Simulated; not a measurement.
# Ba started on an F site and F started on a Ba site in perovskite LiBaF3, 40 atoms, charge 0, part 3 of 3

PAW. Earlier steps stand in the parts before.

### 4 r²SCAN on the same atoms

in.yaml reads:

```yaml
crystal:
  lattice:
    - [7.917162, 0.000000, 0.000000]
    - [0.000000, 7.917162, 0.000000]
    - [0.000000, 0.000000, 7.917162]
  atoms:
    - { symbol: F, position: [0.994929, 0.249716, 0.184003] }
    - { symbol: F, position: [0.328273, 0.248522, 0.011474] }
    - { symbol: F, position: [0.261330, 0.743488, 0.968124] }
    - { symbol: F, position: [0.256410, 0.736610, 0.460172] }
    - { symbol: F, position: [0.676987, 0.240790, 0.009575] }
    - { symbol: F, position: [0.803622, 0.242017, 0.479972] }
    - { symbol: F, position: [0.754167, 0.746719, 0.971518] }
    - { symbol: F, position: [0.755678, 0.753443, 0.461842] }
    - { symbol: F, position: [0.206532, 0.256093, 0.452851] }
    - { symbol: F, position: [0.923273, 0.237951, 0.846534] }
    - { symbol: F, position: [0.003578, 0.746741, 0.221709] }
    - { symbol: F, position: [0.007646, 0.768642, 0.698440] }
    - { symbol: F, position: [0.507895, 0.256448, 0.290162] }
    - { symbol: F, position: [0.505674, 0.268582, 0.691586] }
    - { symbol: F, position: [0.510427, 0.746239, 0.219046] }
    - { symbol: F, position: [0.518641, 0.714013, 0.725163] }
    - { symbol: F, position: [0.268895, 0.995569, 0.233030] }
    - { symbol: F, position: [0.320538, 0.949031, 0.694731] }
    - { symbol: F, position: [0.250618, 0.502566, 0.214485] }
    - { symbol: F, position: [0.231765, 0.507482, 0.720474] }
    - { symbol: F, position: [0.761336, 0.999092, 0.211632] }
    - { symbol: F, position: [0.725383, 0.998138, 0.716951] }
    - { symbol: F, position: [0.754618, 0.504148, 0.225492] }
    - { symbol: F, position: [0.777544, 0.500820, 0.714325] }
    - { symbol: Ba, position: [0.005969, 0.983493, 0.430576] }
    - { symbol: Ba, position: [0.999280, 0.542427, 0.974094] }
    - { symbol: Ba, position: [0.998888, 0.514748, 0.458092] }
    - { symbol: Ba, position: [0.509261, 0.971309, 0.973159] }
    - { symbol: Ba, position: [0.522327, 0.990210, 0.459372] }
    - { symbol: Ba, position: [0.510474, 0.506357, 0.975430] }
    - { symbol: Ba, position: [0.501695, 0.513031, 0.473099] }
    - { symbol: Ba, position: [0.194147, 0.203064, 0.753019] }
    - { symbol: Li, position: [0.254518, 0.248426, 0.225620] }
    - { symbol: Li, position: [0.875047, 0.119176, 0.033672] }
    - { symbol: Li, position: [0.257126, 0.751596, 0.212910] }
    - { symbol: Li, position: [0.247712, 0.738968, 0.718959] }
    - { symbol: Li, position: [0.740698, 0.265775, 0.242429] }
    - { symbol: Li, position: [0.736568, 0.244626, 0.715618] }
    - { symbol: Li, position: [0.756328, 0.751100, 0.213432] }
    - { symbol: Li, position: [0.764388, 0.759203, 0.720460] }
  symmetry: { detect: false }
kpoints:
  mp_grid: { grid: [1, 1, 1], shift: [0.25, 0.25, 0.25] }
hamiltonian:
  xc: r2scan
scf:
  occupations: { method: fermi_dirac, width: 0.01 }
output:
  forces: true
  eigenvalues: true
  populations: true
  eigenstates: { kpoints: [[0.25, 0.25, 0.25]], e_range: [-6.0, 6.0], localisation: true }
```

Launch:

```
$ dft run in.yaml --threads 8 --pin off --max-ram 13300MiB --runs-dir r --events-out ev --progress --plain
```

What it wrote:

```text
Pseudopotentials: kind: paw
Functional definition: r2SCAN
  parameter k0 = 0.174
  parameter k1 = 0.065
  parameter a1 = 4.9479
  exchange = r2scan_x(k0 = k0, k1 = k1, a1 = a1)
  correlation = r2scan_c
Crystal: 40 atoms, lattice volume = 496.259 Å³
Basis set: ecut = 500 eV, 12557 PW (Γ), exchange–correlation on 240×240×240 points (64 copies of the dense FFT grid, shifted against one another)
Bands: 176, of which v1, the nominal top of the filled ones, is band 136 counted from 1 (135 counted from 0)
Symmetry: 1 space group operations
k-points: 1
Non-local potential: F, projectors of the file, l = 0: 2, l = 1: 2, l = 2: 1
Non-local potential: Ba, projectors of the file, l = 0: 3, l = 1: 2, l = 2: 2, l = 3: 2
Non-local potential: Li, projectors of the file, l = 0: 3, l = 1: 2, l = 2: 1
PAW form: soft (Blöchl's): semilocal exchange-correlation on the pseudo side does not see the compensation charge
PAW frozen core: F, regenerated for the run's functional (the file was generated under x = pbe(κ = 0.804, μ = 0.2195149727645171), c = pbe(β = 0.06672455060314922))
PAW frozen core: Ba, regenerated for the run's functional (the file was generated under x = pbe(κ = 0.804, μ = 0.2195149727645171), c = pbe(β = 0.06672455060314922))
PAW one-centre angular grid: F, 302 points (default); XC on 160 Gauss nodes
PAW one-centre angular grid: Ba, 302 points (default); XC on 160 Gauss nodes
PAW one-centre angular grid: Li, 302 points (default); XC on 327 of its mesh's 2665 points in the sphere
Initial density: superposition of atomic densities (neutral atoms: chi_scale 0, normalization atom), corrected by the library's trained network
Initial wavefunctions: pseudopotential atomic-orbital guess
Functional: x = r2scan, c = r2scan; τ floored in thin density (d = 2e-4 eV/Å³)
SCF iter   1: F=—  HF=-68866.083876 eV  |F-HF|=—  |Δ(HF+E_count)|=         —  Δρ=9.98e-3  dr2=5.36e-1  dr2_τ=9.22e-1  ethr=1.77e-3  ⟨swp⟩=7.0  Hψ=826  notcnv=0  defer=14
preconditioner: auto → Resta (q_TF=auto, 2.468 Å⁻¹)  ε∞=3.1  [insulator: Δε(μ)=7.998 eV  Ē_g=18.456 eV  σ=0.010 eV  W_gap=1.00  n_scr=122 (ndim 8)  ℏωp=26.7 eV  f_vac=0.031  D(μ)=0.00/eV (n_scr^D=0)  ε∞_Penn≈3.1]
SCF iter   2: F=—  HF=-68867.137106 eV  |F-HF|=—  |Δ(HF+E_count)|=    1.05e0  Δρ=4.31e-3  dr2=5.64e-2  dr2_τ=1.09e-2  ethr=1.97e-4  ⟨swp⟩=3.0  Hψ=335  notcnv=0  defer=34
SCF iter   3: F=—  HF=-68867.125041 eV  |F-HF|=—  |Δ(HF+E_count)|=   1.21e-2  Δρ=1.64e-3  dr2=1.09e-2  dr2_τ=1.37e-3  ethr=2.08e-5  ⟨swp⟩=3.0  Hψ=276  notcnv=0  defer=34
SCF iter   4: F=—  HF=-68867.122043 eV  |F-HF|=—  |Δ(HF+E_count)|=   3.00e-3  Δρ=3.50e-4  dr2=3.45e-4  dr2_τ=5.28e-5  ethr=4.00e-6  ⟨swp⟩=3.0  Hψ=282  notcnv=0  defer=34
SCF iter   5: F=—  HF=-68867.122146 eV  |F-HF|=—  |Δ(HF+E_count)|=   1.02e-4  Δρ=1.73e-4  dr2=8.42e-5  dr2_τ=9.61e-6  ethr=1.27e-7  ⟨swp⟩=2.0  Hψ=270  notcnv=0  defer=34
SCF iter   6: F=—  HF=-68867.121796 eV  |F-HF|=—  |Δ(HF+E_count)|=   3.50e-4  Δρ=3.25e-5  dr2=3.81e-6  dr2_τ=4.64e-7  ethr=3.09e-8  ⟨swp⟩=2.0  Hψ=262  notcnv=0  defer=34
SCF iter   7: F=—  HF=-68867.121797 eV  |F-HF|=—  |Δ(HF+E_count)|=   1.31e-6  Δρ=7.95e-6  dr2=2.83e-7  dr2_τ=2.39e-8  ethr=1.40e-9  ⟨swp⟩=2.0  Hψ=278  notcnv=0  defer=34
SCF iter   8: F=-68867.121797 eV  HF=-68867.121797 eV  |F-HF|=1.24e-8  |Δ(HF+E_count)|=   7.84e-8  Δρ=3.01e-6  dr2=2.99e-8  dr2_τ=2.58e-9  ethr=3.68e-11  ⟨swp⟩=14.0  Hψ=1074  notcnv=0
SCF 1 converged in 8 iterations: F = -68867.121797 eV  dr2 = 2.99e-8
NSCF: frozen V_eff on 1 k-points
SCF converged after 8 iterations
Free energy (F): -68867.121797 eV
Harris-Foulkes:  -68867.121797 eV  (|F-HF|=1.24e-8)
Internal energy: -68867.121797 eV  (E = F + TS)
E sigma→0 (E₀):  -68867.121797 eV
Fermi energy:    8.791912 eV
--- Per-component energies (eV) ---
  E_band       = -1365.580627
  E_kinetic    = 6603.017186
  E_local      = -15950.609282  (includes V_loc(G=0)·N_el)
  E_nonlocal   = 1932.646094
  E_hartree    = 6005.024705
  E_xc         = -3287.581737
  E_vxc        = -4150.106878  (∫ρ·V_xc dr)
  E_paw        = -47065.219593  (= ΣΔE_a)
  E_vpaw       = -2081.244913  (= ΣTr[D̂ρ^β])
  E_aug_tail   = 0.024332  (compensation charges beyond the density's cutoff)
  E_vtau       = 270.634357  (kinetic-family band-sum trace: ∫τ·v_τ [+ j·A + Jᵃ·Aᵃ] dr)
  E_ewald      = -17104.233434
  E_core_change = -0.190069  (= ΣΔE_core)
  E_smearing   = -0.000000  (= −TS)
  E_closure    = 0.000000  (closes the sum)
  Σ components = -68867.121797   (vs F -68867.121797, Δ=0.00e0)
--- Forces (eV/Å), atoms counted from 1 ---
  atom   1  F      0.00197486    -0.02570896    -0.01375458
  atom   2  F     -0.04946303     0.01620458     0.19545904
  atom   3  F     -0.03920679     0.05433561    -0.00371383
  atom   4  F     -0.00346252     0.05179459    -0.00941545
  atom   5  F      0.14161335     0.00224396     0.05338897
  atom   6  F     -0.10564351     0.02593264     0.02110015
  atom   7  F      0.02420258     0.06578385     0.00094178
  atom   8  F      0.00743598    -0.02717001     0.00294447
  atom   9  F      0.12173515     0.01438976    -0.17044026
  atom  10  F     -0.20475148    -0.04709516     0.00344861
  atom  11  F     -0.00042902     0.03298955    -0.06303522
  atom  12  F      0.00475472     0.02052453     0.07714040
  atom  13  F      0.00981049    -0.00156989    -0.15710485
  atom  14  F      0.12045510    -0.06071309     0.05772687
  atom  15  F      0.00087239    -0.01521231     0.01619045
  atom  16  F      0.02269237     0.10791056    -0.01258701
  atom  17  F     -0.01934726     0.00348803    -0.08564524
  atom  18  F     -0.05622598    -0.20238184    -0.00922521
  atom  19  F      0.01628424    -0.00545645     0.01258042
  atom  20  F      0.07708546     0.17283608    -0.02470237
  atom  21  F      0.01788918     0.00636830    -0.07087781
  atom  22  F      0.13172170     0.00725524     0.01878859
  atom  23  F     -0.01816109    -0.01273671    -0.01260872
  atom  24  F     -0.06707860    -0.01114491     0.01137229
  atom  25  Ba     0.02577852     0.04733311     0.13296560
  atom  26  Ba     0.02707704    -0.10125576    -0.01401021
  atom  27  Ba     0.01828039    -0.04614152     0.01771806
  atom  28  Ba    -0.04605060     0.03664085     0.00142045
  atom  29  Ba    -0.03176060    -0.00069791     0.00197906
  atom  30  Ba    -0.00166550     0.00221940    -0.00479074
  atom  31  Ba     0.01502174    -0.01122186    -0.01177593
  atom  32  Ba    -0.14198162    -0.13354117     0.05963789
  atom  33  Li     0.01218636    -0.00202214    -0.01359033
  atom  34  Li    -0.01199365     0.00083104     0.00085412
  atom  35  Li    -0.00543467     0.00418278    -0.00015803
  atom  36  Li     0.01360246     0.02282330    -0.00285807
  atom  37  Li    -0.01888467    -0.00416136    -0.01986412
  atom  38  Li     0.01294535    -0.00081511     0.01646059
  atom  39  Li     0.00432305     0.00918218    -0.00681972
  atom  40  Li    -0.00586559     0.00271210     0.00456576
  max |Σ_I F_I| component: 1.06e-3 eV/Å
--- Band table (eV) ---
  k-point 0: bands = ["-37.8893", "-37.4479", "-37.3724", "-37.1634", "-37.0363", "-37.0015", "-36.9617", "-36.8832", "-19.4433", "-19.2661", "-19.0515", "-18.9884", "-18.9505", "-18.8526", "-18.7752", "-18.6979", "-16.9918", "-16.8487", "-16.7740", "-16.7332", "-16.6247", "-16.5542", "-16.5207", "-16.4356", "-16.4133", "-16.3277", "-16.2632", "-16.2289", "-16.1157", "-16.0368", "-16.0164", "-15.9610", "-15.8917", "-15.8768", "-15.8166", "-15.8023", "-15.7683", "-15.7344", "-15.6945", "-15.6141", "-4.6410", "-4.5272", "-4.2872", "-4.2245", "-4.1733", "-4.0738", "-4.0464", "-3.9840", "-3.9306", "-3.9086", "-3.8691", "-3.8142", "-3.7631", "-3.6911", "-3.6689", "-3.6423", "-3.5842", "-3.5508", "-3.5164", "-3.4627", "-3.4352", "-3.3850", "-3.3435", "-3.2763", "1.8225", "1.9688", "2.0217", "2.0602", "2.0911", "2.1387", "2.2235", "2.2532", "2.3668", "2.4197", "2.4616", "2.4936", "2.5549", "2.6242", "2.6530", "2.6762", "2.7304", "2.7652", "2.8218", "2.8412", "2.9263", "2.9801", "3.0204", "3.0554", "3.1112", "3.1341", "3.1872", "3.2227", "3.2548", "3.2955", "3.3092", "3.3453", "3.3866", "3.4395", "3.4862", "3.5073", "3.5307", "3.5773", "3.5876", "3.6284", "3.6528", "3.6917", "3.7302", "3.7704", "3.8098", "3.8552", "3.8920", "3.9206", "3.9354", "3.9678", "4.0013", "4.0275", "4.0612", "4.0718", "4.1259", "4.1497", "4.1782", "4.2215", "4.2685", "4.2918", "4.3145", "4.3383", "4.3565", "4.3958", "4.4308", "4.4480", "4.4824", "4.5608", "4.5901", "4.6449", "4.7163", "4.9589", "12.6249", "12.9132", "12.9457", "13.3875", "13.4434", "13.5392", "13.9511", "14.0567", "14.1900", "14.2201", "14.3624", "14.4915", "14.5457", "14.5985", "14.6528", "14.7924", "14.9421", "15.0156", "15.1958", "15.3756", "15.4369", "15.5515", "15.6064", "15.7050", "15.7679", "15.8255", "15.9230", "15.9774", "16.0289", "16.2245", "16.2819", "16.4015", "16.4651", "16.5565", "16.5887", "16.6811", "16.8921", "16.9528", "17.0098", "17.0900"]
--- Löwdin populations: 40 sites ---
  site symbol       q [e]
     0      F      7.7688
     1      F      7.7783
     2      F      7.7749
     3      F      7.7733
     4      F      7.7746
     5      F      7.7708
     6      F      7.7712
     7      F      7.7720
     8      F      7.7788
     9      F      7.7753
    10      F      7.7700
    11      F      7.7744
    12      F      7.7726
    13      F      7.7789
    14      F      7.7728
    15      F      7.7745
    16      F      7.7733
    17      F      7.7777
    18      F      7.7729
    19      F      7.7767
    20      F      7.7648
    21      F      7.7714
    22      F      7.7717
    23      F      7.7716
    24     Ba      8.1185
    25     Ba      8.1190
    26     Ba      8.1401
    27     Ba      8.1213
    28     Ba      8.1350
    29     Ba      8.1366
    30     Ba      8.1350
    31     Ba      8.1276
    32     Li      2.2784
    33     Li      2.2207
    34     Li      2.2844
    35     Li      2.2836
    36     Li      2.2734
    37     Li      2.2734
    38     Li      2.2862
    39     Li      2.2812
  spilling = 0.008178 (of n_electrons = 272.000000)
```

Wall time 11 s (8 threads of Intel Xeon Platinum 8259CL at 2.50GHz, shared host); peak memory 1.7 GiB.

Spacing of the frontier levels at the single k point (¼, ¼, ¼): 7.67 eV (4.959 to 12.625 eV).

The states next to the gap (eigenstates.tsv), from the top filled level:

```csv
level (eV),spin,filling,atoms sharing it,main element,its share,largest atom
-0.40,both,2.00,13.2,F,0.94,F19 (0.13)
-0.37,both,2.00,13.1,F,0.94,F22 (0.19)
-0.31,both,2.00,8.2,F,0.95,F22 (0.27)
-0.24,both,2.00,6.7,F,0.95,F16 (0.29)
0.00,both,2.00,6.0,F,0.92,F5 (0.30)
7.67,both,0.00,12.1,Ba,0.51,Ba32 (0.21)
7.95,both,0.00,18.5,Ba,0.52,Ba25 (0.12)
7.99,both,0.00,13.7,F,0.49,Ba32 (0.16)
```

On these atoms r²SCAN leaves forces up to 0.21 eV/Å (on F18), as they were relaxed at another level of theory (and may have been on other k points).

### 5 Summary of results

What follows sums up all 3 parts.

```
             level                   time  top filled to lowest empty (eV)
PBEsol, relaxation  2 min (8 CPU threads)                             6.95
             HSE06   52 s (8 CPU threads)                             9.06
            r²SCAN   11 s (8 CPU threads)                             7.67
```

```
     quantity                               value
   relaxation  41 recorded steps, 18.12 eV gained
largest shift                       4.07 Å (Li34)
```

**What this shows.** The relaxation lowers the energy by 18.12 eV; the largest shift is 4.07 Å (Li34). At the same k points, PBEsol gives a spacing 2.11 eV smaller and r²SCAN gives a spacing 1.39 eV smaller than the 9.06 eV of HSE06. In a defect cell this spacing can involve defect levels, so it need not be the gap. Exact exchange costs time: HSE06 ran about 4.7 times as long as r²SCAN on the same kind of device.
